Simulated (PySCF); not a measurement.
# C₄H₉B: core binding energies at several levels of theory

How much do the core binding energies of C₄H₉B (`B1CCCC1`) depend on the level of theory, and what does each level cost?

Computed with PySCF 2.14.0, with density-fitted response routines of our own, on a single molecule in the gas phase. Atoms are numbered from 0 throughout.

**1. Starting geometry**

14 atoms, charge 0, multiplicity 1; geometry from: PBE0-D3(BJ)/def2-SVP.

Bonds of the start (Å): B0–C1 1.57, C1–C2 1.54, C2–C3 1.53, C3–C4 1.54, C4–B0 1.57, B0–H5 1.21, C1–H6 1.10, C1–H7 1.11, C2–H8 1.10, C2–H9 1.10, C3–H10 1.10, C3–H11 1.10, C4–H12 1.10, C4–H13 1.11.

**2. X-ray photoelectron lines: SCAN, X2C**

The job: settings as JSON, then the geometry in Å.

```
{"job": {"kind": "xps"}, "charge": 0, "multiplicity": 1}
B     -0.077440     1.493782     0.057501
C     -1.261882     0.523201    -0.281576
C     -0.680247    -0.883504    -0.075800
C      0.812752    -0.750017    -0.393515
C      1.221097     0.621738     0.164406
H     -0.154709     2.692587     0.207169
H     -2.237408     0.712865     0.191607
H     -1.420536     0.712382    -1.367597
H     -0.804874    -1.174596     0.982547
H     -1.175441    -1.664613    -0.674685
H      1.409025    -1.588670     0.000322
H      0.956085    -0.752406    -1.488962
H      2.160342     1.039281    -0.229298
H      1.371684     0.551729     1.265765
```

Level: delta-SCF UKS SCAN, pcX-2 on the ionised atom, pcseg-1 elsewhere, spin-free X2C.

On the command line:

```bash
$ OMP_NUM_THREADS=1 python probes_run.py task.json out
```

One launch serves the whole session: the jobs run in the order shown.

What it wrote:

```text
ground state, core basis on atom 0 (B), 146 functions
  cycle   1  E = -182.53855347  |g| = 5.41e-01
  cycle   2  E = -182.45445381  |g| = 7.71e-01
  cycle   3  E = -182.62128943  |g| = 5.89e-02
  cycle   4  E = -182.62209423  |g| = 1.64e-02
  cycle   5  E = -182.62214139  |g| = 9.10e-03
  cycle   6  E = -182.62216227  |g| = 1.05e-03
  cycle   7  E = -182.62216204  |g| = 4.04e-04
  E(ground) = -182.63234365 Eh
hole in B 1s of atom 0
  cycle   1  E = -175.02454825  |g| = 1.16e+00
  cycle   2  E = -173.02435072  |g| = 2.00e+00
  cycle   3  E = -175.27712659  |g| = 4.95e-01
  cycle   4  E = -175.41266763  |g| = 1.97e-01
  cycle   5  E = -175.43021786  |g| = 7.67e-02
  cycle   6  E = -175.43326584  |g| = 1.28e-02
  cycle   7  E = -175.43337986  |g| = 4.55e-03
  cycle   8  E = -175.43340279  |g| = 1.75e-03
  cycle   9  E = -175.43340915  |g| = 8.89e-04
  cycle  10  E = -175.43341024  |g| = 4.92e-04
  E(ion) = -175.44424208 Eh   <S^2> = 0.7839   hole on atom = 1.000   binding energy = 195.598 eV
ground state, core basis on atom 1 (C), 146 functions
  cycle   1  E = -182.62964530  |g| = 5.69e-02
  cycle   2  E = -182.62962812  |g| = 1.60e-02
  cycle   3  E = -182.62961770  |g| = 1.71e-02
  cycle   4  E = -182.62969578  |g| = 1.15e-03
  cycle   5  E = -182.62969574  |g| = 2.48e-04
  E(ground) = -182.63882122 Eh
hole in C 1s of atom 1
  cycle   1  E = -171.40856480  |g| = 1.51e+00
  cycle   2  E = -170.75967204  |g| = 1.81e+00
  cycle   3  E = -171.93214292  |g| = 3.23e-01
  cycle   4  E = -171.97189935  |g| = 8.49e-02
  cycle   5  E = -171.97462895  |g| = 4.04e-02
  cycle   6  E = -171.97544169  |g| = 7.43e-03
  cycle   7  E = -171.97547207  |g| = 3.22e-03
  cycle   8  E = -171.97547766  |g| = 1.15e-03
  cycle   9  E = -171.97547972  |g| = 5.49e-04
  cycle  10  E = -171.97547917  |g| = 1.74e-04
  E(ion) = -171.98338915 Eh   <S^2> = 0.7675   hole on atom = 1.000   binding energy = 289.949 eV
ground state, core basis on atom 2 (C), 146 functions
  cycle   1  E = -182.63086633  |g| = 5.84e-02
  cycle   2  E = -182.63081294  |g| = 2.38e-02
  cycle   3  E = -182.63084594  |g| = 2.08e-02
  cycle   4  E = -182.63095419  |g| = 7.93e-04
  cycle   5  E = -182.63095437  |g| = 2.13e-04
  E(ground) = -182.63948380 Eh
hole in C 1s of atom 2
  cycle   1  E = -171.39350599  |g| = 1.51e+00
  cycle   2  E = -170.64814092  |g| = 1.88e+00
  cycle   3  E = -171.91585828  |g| = 3.30e-01
  cycle   4  E = -171.95830608  |g| = 7.13e-02
  cycle   5  E = -171.95996255  |g| = 3.07e-02
  cycle   6  E = -171.96040203  |g| = 9.71e-03
  cycle   7  E = -171.96045933  |g| = 2.55e-03
  cycle   8  E = -171.96046455  |g| = 1.31e-03
  cycle   9  E = -171.96046566  |g| = 8.41e-04
  cycle  10  E = -171.96046686  |g| = 1.65e-04
  E(ion) = -171.96846381 Eh   <S^2> = 0.7700   hole on atom = 1.000   binding energy = 290.373 eV
```

It took 22 s on 1 thread of Arm Neoverse V2, shared host; peak memory 0.52 GiB.

Binding energies by hole, beside the orbital energy of the ground state; the difference holds orbital relaxation and, for a density functional, its self-interaction error:

```
     hole  stands for                                   environment  ΔSCF (eV)  −ε (eV)   ⟨S²⟩
B1s on B0          B0  boron bonded to 2 C, H, in a 5-membered ring     195.60    179.8  0.784
C1s on C1      C1, C4                           sp3 CH2 bonded to B     289.95    273.0  0.768
C1s on C2      C2, C3                             sp3 CH2 in a ring     290.37    273.4  0.770
```

Each hole run stands for the others of its class of like atoms.

**3. Core holes by ΔSCF: B3LYP, X2C**

Settings changed since step 2:

```diff
@@ -1,2 +1,2 @@
-{"job": {"kind": "xps"}, "charge": 0, "multiplicity": 1}
+{"job": {"kind": "xps", "xc": "B3LYP"}, "charge": 0, "multiplicity": 1}
 B     -0.077440     1.493782     0.057501
```

With the program's defaults for keys left out, this is: delta-SCF UKS B3LYP, pcX-2 on the ionised atom, pcseg-1 elsewhere, spin-free X2C.

What it wrote:

```text
ground state, core basis on atom 0 (B), 146 functions
  cycle   1  E = -182.68387919  |g| = 4.38e-01
  cycle   2  E = -182.64922411  |g| = 5.73e-01
  cycle   3  E = -182.73769437  |g| = 3.76e-02
  cycle   4  E = -182.73800509  |g| = 1.18e-02
  cycle   5  E = -182.73802974  |g| = 6.09e-03
  cycle   6  E = -182.73804092  |g| = 1.88e-04
  E(ground) = -182.73768083 Eh
hole in B 1s of atom 0
  cycle   1  E = -175.12675896  |g| = 1.17e+00
  cycle   2  E = -173.25894153  |g| = 1.94e+00
  cycle   3  E = -175.39008730  |g| = 4.89e-01
  cycle   4  E = -175.52172123  |g| = 1.76e-01
  cycle   5  E = -175.53572745  |g| = 7.07e-02
  cycle   6  E = -175.53826954  |g| = 7.13e-03
  cycle   7  E = -175.53830192  |g| = 1.85e-03
  cycle   8  E = -175.53830642  |g| = 6.16e-04
  cycle   9  E = -175.53830717  |g| = 1.81e-04
  E(ion) = -175.53794865 Eh   <S^2> = 0.7617   hole on atom = 1.000   binding energy = 195.915 eV
ground state, core basis on atom 1 (C), 146 functions
  cycle   1  E = -182.74340867  |g| = 4.19e-02
  cycle   2  E = -182.74339042  |g| = 1.55e-02
  cycle   3  E = -182.74340082  |g| = 1.40e-02
  cycle   4  E = -182.74344944  |g| = 5.50e-04
  cycle   5  E = -182.74344983  |g| = 1.65e-04
  E(ground) = -182.74337796 Eh
hole in C 1s of atom 1
  cycle   1  E = -171.52622135  |g| = 1.52e+00
  cycle   2  E = -171.01656236  |g| = 1.73e+00
  cycle   3  E = -172.05667749  |g| = 2.61e-01
  cycle   4  E = -172.08360922  |g| = 5.24e-02
  cycle   5  E = -172.08470550  |g| = 2.32e-02
  cycle   6  E = -172.08498388  |g| = 3.00e-03
  cycle   7  E = -172.08498975  |g| = 1.15e-03
  cycle   8  E = -172.08499187  |g| = 5.13e-04
  cycle   9  E = -172.08499169  |g| = 1.54e-04
  E(ion) = -172.08505241 Eh   <S^2> = 0.7595   hole on atom = 1.000   binding energy = 290.028 eV
ground state, core basis on atom 2 (C), 146 functions
  cycle   1  E = -182.74425049  |g| = 4.25e-02
  cycle   2  E = -182.74422845  |g| = 1.71e-02
  cycle   3  E = -182.74424714  |g| = 1.44e-02
  cycle   4  E = -182.74429621  |g| = 6.76e-04
  cycle   5  E = -182.74429616  |g| = 2.02e-04
  E(ground) = -182.74395946 Eh
hole in C 1s of atom 2
  cycle   1  E = -171.51039835  |g| = 1.52e+00
  cycle   2  E = -170.92370039  |g| = 1.80e+00
  cycle   3  E = -172.03968974  |g| = 2.68e-01
  cycle   4  E = -172.06835228  |g| = 4.73e-02
  cycle   5  E = -172.06923372  |g| = 1.83e-02
  cycle   6  E = -172.06940421  |g| = 3.34e-03
  cycle   7  E = -172.06941235  |g| = 1.08e-03
  cycle   8  E = -172.06941433  |g| = 5.24e-04
  cycle   9  E = -172.06941429  |g| = 2.29e-04
  E(ion) = -172.06924848 Eh   <S^2> = 0.7603   hole on atom = 1.000   binding energy = 290.474 eV
```

Wall time 20 s (1 thread of Arm Neoverse V2, shared host); peak memory 0.57 GiB.

Binding energies by hole, beside the orbital energy of the ground state; the difference holds orbital relaxation and, for a density functional, its self-interaction error:

```
     hole  stands for                                   environment  ΔSCF (eV)  −ε (eV)   ⟨S²⟩
B1s on B0          B0  boron bonded to 2 C, H, in a 5-membered ring     195.91    183.4  0.762
C1s on C1      C1, C4                           sp3 CH2 bonded to B     290.03    276.3  0.760
C1s on C2      C2, C3                             sp3 CH2 in a ring     290.47    276.8  0.760
```

Each hole run stands for the others of its class of like atoms.

**4. Core holes by ΔSCF: PBE0, X2C**

Settings changed since step 3:

```diff
@@ -1,2 +1,2 @@
-{"job": {"kind": "xps", "xc": "B3LYP"}, "charge": 0, "multiplicity": 1}
+{"job": {"kind": "xps", "xc": "PBE0"}, "charge": 0, "multiplicity": 1}
 B     -0.077440     1.493782     0.057501
```

Method: delta-SCF UKS PBE0, pcX-2 on the ionised atom, pcseg-1 elsewhere, spin-free X2C.

What it wrote:

```text
ground state, core basis on atom 0 (B), 146 functions
  cycle   1  E = -182.45416493  |g| = 3.80e-01
  cycle   2  E = -182.43945250  |g| = 4.56e-01
  cycle   3  E = -182.49499041  |g| = 3.07e-02
  cycle   4  E = -182.49519472  |g| = 9.99e-03
  cycle   5  E = -182.49521494  |g| = 4.61e-03
  cycle   6  E = -182.49522044  |g| = 1.73e-04
  E(ground) = -182.49495408 Eh
hole in B 1s of atom 0
  cycle   1  E = -174.90913242  |g| = 1.17e+00
  cycle   2  E = -173.17216911  |g| = 1.85e+00
  cycle   3  E = -175.16809735  |g| = 4.92e-01
  cycle   4  E = -175.30444564  |g| = 1.61e-01
  cycle   5  E = -175.31645226  |g| = 6.72e-02
  cycle   6  E = -175.31875261  |g| = 7.06e-03
  cycle   7  E = -175.31878987  |g| = 2.46e-03
  cycle   8  E = -175.31879908  |g| = 9.71e-04
  cycle   9  E = -175.31880201  |g| = 4.21e-04
  E(ion) = -175.31854004 Eh   <S^2> = 0.7688   hole on atom = 1.000   binding energy = 195.280 eV
ground state, core basis on atom 1 (C), 146 functions
  cycle   1  E = -182.50144535  |g| = 5.77e-02
  cycle   2  E = -182.50144065  |g| = 1.21e-02
  cycle   3  E = -182.50143358  |g| = 1.31e-02
  cycle   4  E = -182.50147497  |g| = 3.76e-04
  cycle   5  E = -182.50147536  |g| = 1.25e-04
  E(ground) = -182.50139359 Eh
hole in C 1s of atom 1
  cycle   1  E = -171.30409083  |g| = 1.52e+00
  cycle   2  E = -170.92595344  |g| = 1.62e+00
  cycle   3  E = -171.83574028  |g| = 2.50e-01
  cycle   4  E = -171.86098598  |g| = 4.57e-02
  cycle   5  E = -171.86184945  |g| = 1.93e-02
  cycle   6  E = -171.86204310  |g| = 3.06e-03
  cycle   7  E = -171.86205127  |g| = 1.27e-03
  cycle   8  E = -171.86205321  |g| = 5.40e-04
  cycle   9  E = -171.86205310  |g| = 1.52e-04
  E(ion) = -171.86205990 Eh   <S^2> = 0.7626   hole on atom = 1.000   binding energy = 289.511 eV
ground state, core basis on atom 2 (C), 146 functions
  cycle   1  E = -182.50248893  |g| = 5.86e-02
  cycle   2  E = -182.50247999  |g| = 1.59e-02
  cycle   3  E = -182.50248320  |g| = 1.52e-02
  cycle   4  E = -182.50253789  |g| = 5.58e-04
  cycle   5  E = -182.50253835  |g| = 1.64e-04
  E(ground) = -182.50220074 Eh
hole in C 1s of atom 2
  cycle   1  E = -171.28923014  |g| = 1.52e+00
  cycle   2  E = -170.84311697  |g| = 1.68e+00
  cycle   3  E = -171.81891694  |g| = 2.59e-01
  cycle   4  E = -171.84608803  |g| = 4.16e-02
  cycle   5  E = -171.84680396  |g| = 1.49e-02
  cycle   6  E = -171.84691850  |g| = 3.45e-03
  cycle   7  E = -171.84692921  |g| = 1.24e-03
  cycle   8  E = -171.84693090  |g| = 5.09e-04
  cycle   9  E = -171.84693129  |g| = 2.18e-04
  E(ion) = -171.84674178 Eh   <S^2> = 0.7637   hole on atom = 1.000   binding energy = 289.950 eV
```

It took 19 s on 1 thread of Arm Neoverse V2, shared host; peak memory 0.57 GiB.

Binding energies by hole, beside the orbital energy of the ground state; the difference holds orbital relaxation and, for a density functional, its self-interaction error:

```
     hole  stands for                                   environment  ΔSCF (eV)  −ε (eV)   ⟨S²⟩
B1s on B0          B0  boron bonded to 2 C, H, in a 5-membered ring     195.28    184.3  0.769
C1s on C1      C1, C4                           sp3 CH2 bonded to B     289.51    277.7  0.763
C1s on C2      C2, C3                             sp3 CH2 in a ring     289.95    278.2  0.764
```

Each hole run stands for the others of its class of like atoms.

**5. X-ray photoelectron lines: PBE, X2C**

Settings changed since step 4:

```diff
@@ -1,2 +1,2 @@
-{"job": {"kind": "xps", "xc": "PBE0"}, "charge": 0, "multiplicity": 1}
+{"job": {"kind": "xps", "xc": "PBE"}, "charge": 0, "multiplicity": 1}
 B     -0.077440     1.493782     0.057501
```

Method: delta-SCF UKS PBE, pcX-2 on the ionised atom, pcseg-1 elsewhere, spin-free X2C.

What it wrote:

```text
ground state, core basis on atom 0 (B), 146 functions
  cycle   1  E = -182.36597097  |g| = 5.57e-01
  cycle   2  E = -182.20902638  |g| = 9.45e-01
  cycle   3  E = -182.45588874  |g| = 6.26e-02
  cycle   4  E = -182.45683546  |g| = 1.78e-02
  cycle   5  E = -182.45688863  |g| = 1.07e-02
  cycle   6  E = -182.45691641  |g| = 5.25e-04
  cycle   7  E = -182.45691708  |g| = 1.08e-04
  E(ground) = -182.45653442 Eh
hole in B 1s of atom 0
  cycle   1  E = -174.88151983  |g| = 1.17e+00
  cycle   2  E = -172.59743761  |g| = 2.16e+00
  cycle   3  E = -175.13406356  |g| = 5.12e-01
  cycle   4  E = -175.26551001  |g| = 2.49e-01
  cycle   5  E = -175.29250001  |g| = 9.78e-02
  cycle   6  E = -175.29749915  |g| = 1.26e-02
  cycle   7  E = -175.29759684  |g| = 3.65e-03
  cycle   8  E = -175.29760369  |g| = 2.04e-03
  cycle   9  E = -175.29760664  |g| = 6.34e-04
  cycle  10  E = -175.29760728  |g| = 1.97e-04
  E(ion) = -175.29723337 Eh   <S^2> = 0.7739   hole on atom = 1.000   binding energy = 194.815 eV
ground state, core basis on atom 1 (C), 146 functions
  cycle   1  E = -182.46253989  |g| = 7.21e-02
  cycle   2  E = -182.46247518  |g| = 2.13e-02
  cycle   3  E = -182.46237557  |g| = 2.91e-02
  cycle   4  E = -182.46258854  |g| = 1.04e-03
  cycle   5  E = -182.46258771  |g| = 3.85e-04
  E(ground) = -182.46248992 Eh
hole in C 1s of atom 1
  cycle   1  E = -171.27554641  |g| = 1.53e+00
  cycle   2  E = -170.28729002  |g| = 2.05e+00
  cycle   3  E = -171.78324546  |g| = 3.42e-01
  cycle   4  E = -171.82719909  |g| = 1.24e-01
  cycle   5  E = -171.83404870  |g| = 5.12e-02
  cycle   6  E = -171.83537641  |g| = 5.73e-03
  cycle   7  E = -171.83539087  |g| = 2.25e-03
  cycle   8  E = -171.83539368  |g| = 5.45e-04
  cycle   9  E = -171.83539406  |g| = 1.73e-04
  E(ion) = -171.83542821 Eh   <S^2> = 0.7603   hole on atom = 1.000   binding energy = 289.177 eV
ground state, core basis on atom 2 (C), 146 functions
  cycle   1  E = -182.46346217  |g| = 7.27e-02
  cycle   2  E = -182.46338465  |g| = 2.39e-02
  cycle   3  E = -182.46329526  |g| = 3.05e-02
  cycle   4  E = -182.46351894  |g| = 1.33e-03
  cycle   5  E = -182.46351981  |g| = 4.69e-04
  E(ground) = -182.46308700 Eh
hole in C 1s of atom 2
  cycle   1  E = -171.26178643  |g| = 1.53e+00
  cycle   2  E = -170.16011978  |g| = 2.13e+00
  cycle   3  E = -171.76893186  |g| = 3.45e-01
  cycle   4  E = -171.81612865  |g| = 9.61e-02
  cycle   5  E = -171.81969738  |g| = 4.52e-02
  cycle   6  E = -171.82069821  |g| = 5.06e-03
  cycle   7  E = -171.82071127  |g| = 1.45e-03
  cycle   8  E = -171.82071246  |g| = 6.82e-04
  cycle   9  E = -171.82071270  |g| = 2.18e-04
  E(ion) = -171.82047704 Eh   <S^2> = 0.7610   hole on atom = 1.000   binding energy = 289.600 eV
```

Run time: 12 s. Hardware: 1 thread of Arm Neoverse V2, shared host; peak memory 0.57 GiB.

The holes in one table. −ε is the ground-state orbital energy:

```
     hole  stands for                                   environment  ΔSCF (eV)  −ε (eV)   ⟨S²⟩
B1s on B0          B0  boron bonded to 2 C, H, in a 5-membered ring     194.81    176.8  0.774
C1s on C1      C1, C4                           sp3 CH2 bonded to B     289.18    268.5  0.760
C1s on C2      C2, C3                             sp3 CH2 in a ring     289.60    268.9  0.761
```

Each hole run stands for the others of its class of like atoms.

**6. X-ray photoelectron lines: HF, X2C**

Settings changed since step 5:

```diff
@@ -1,2 +1,2 @@
-{"job": {"kind": "xps", "xc": "PBE"}, "charge": 0, "multiplicity": 1}
+{"job": {"kind": "xps", "xc": "HF"}, "charge": 0, "multiplicity": 1}
 B     -0.077440     1.493782     0.057501
```

With the program's defaults for keys left out, this is: delta-SCF UKS HF, pcX-2 on the ionised atom, pcseg-1 elsewhere, spin-free X2C.

What it wrote:

```text
ground state, core basis on atom 0 (B), 146 functions
  cycle   1  E = -181.36300967  |g| = 3.64e-01
  cycle   2  E = -181.41400954  |g| = 1.04e-01
  cycle   3  E = -181.41809760  |g| = 3.95e-02
  cycle   4  E = -181.41856382  |g| = 5.38e-03
  cycle   5  E = -181.41857918  |g| = 1.26e-03
  cycle   6  E = -181.41858025  |g| = 3.95e-04
  E(ground) = -181.41858025 Eh
hole in B 1s of atom 0
  cycle   1  E = -173.83047368  |g| = 1.15e+00
  cycle   2  E = -174.12304660  |g| = 4.63e-01
  cycle   3  E = -174.22193817  |g| = 1.07e-01
  cycle   4  E = -174.22807320  |g| = 1.98e-02
  cycle   5  E = -174.22867926  |g| = 1.10e-02
  cycle   6  E = -174.22888668  |g| = 5.45e-03
  cycle   7  E = -174.22894853  |g| = 2.28e-03
  cycle   8  E = -174.22896125  |g| = 9.09e-04
  cycle   9  E = -174.22896336  |g| = 3.90e-04
  E(ion) = -174.22896336 Eh   <S^2> = 0.7741   hole on atom = 1.000   binding energy = 195.639 eV
ground state, core basis on atom 1 (C), 146 functions
  cycle   1  E = -181.42616121  |g| = 2.60e-02
  cycle   2  E = -181.42623344  |g| = 3.63e-03
  cycle   3  E = -181.42623716  |g| = 1.49e-03
  cycle   4  E = -181.42623779  |g| = 3.04e-04
  E(ground) = -181.42623779 Eh
hole in C 1s of atom 1
  cycle   1  E = -170.22419188  |g| = 1.50e+00
  cycle   2  E = -170.57582018  |g| = 7.76e-01
  cycle   3  E = -170.77562753  |g| = 1.05e-01
  cycle   4  E = -170.78030913  |g| = 2.01e-02
  cycle   5  E = -170.78086797  |g| = 1.23e-02
  cycle   6  E = -170.78120181  |g| = 5.53e-03
  cycle   7  E = -170.78126933  |g| = 1.88e-03
  cycle   8  E = -170.78127625  |g| = 5.49e-04
  cycle   9  E = -170.78127673  |g| = 2.33e-04
  E(ion) = -170.78127673 Eh   <S^2> = 0.7839   hole on atom = 1.000   binding energy = 289.664 eV
ground state, core basis on atom 2 (C), 146 functions
  cycle   1  E = -181.42762484  |g| = 2.70e-02
  cycle   2  E = -181.42770673  |g| = 4.56e-03
  cycle   3  E = -181.42771180  |g| = 1.88e-03
  cycle   4  E = -181.42771275  |g| = 2.82e-04
  E(ground) = -181.42771275 Eh
hole in C 1s of atom 2
  cycle   1  E = -170.20559300  |g| = 1.50e+00
  cycle   2  E = -170.54371296  |g| = 8.04e-01
  cycle   3  E = -170.75833180  |g| = 1.11e-01
  cycle   4  E = -170.76372480  |g| = 2.19e-02
  cycle   5  E = -170.76437617  |g| = 1.36e-02
  cycle   6  E = -170.76481094  |g| = 6.12e-03
  cycle   7  E = -170.76490623  |g| = 1.99e-03
  cycle   8  E = -170.76491382  |g| = 5.57e-04
  cycle   9  E = -170.76491428  |g| = 2.47e-04
  E(ion) = -170.76491428 Eh   <S^2> = 0.7891   hole on atom = 1.000   binding energy = 290.150 eV
```

Run time: 9.2 s. Hardware: 1 thread of Arm Neoverse V2, shared host; peak memory 0.57 GiB.

The holes in one table. −ε is the ground-state orbital energy:

```
     hole  stands for                                   environment  ΔSCF (eV)  −ε (eV)   ⟨S²⟩
B1s on B0          B0  boron bonded to 2 C, H, in a 5-membered ring     195.64    206.5  0.774
C1s on C1      C1, C4                           sp3 CH2 bonded to B     289.66    304.8  0.784
C1s on C2      C2, C3                             sp3 CH2 in a ring     290.15    305.4  0.789
```

Each hole run stands for the others of its class of like atoms.

[end of part 1 of 2]
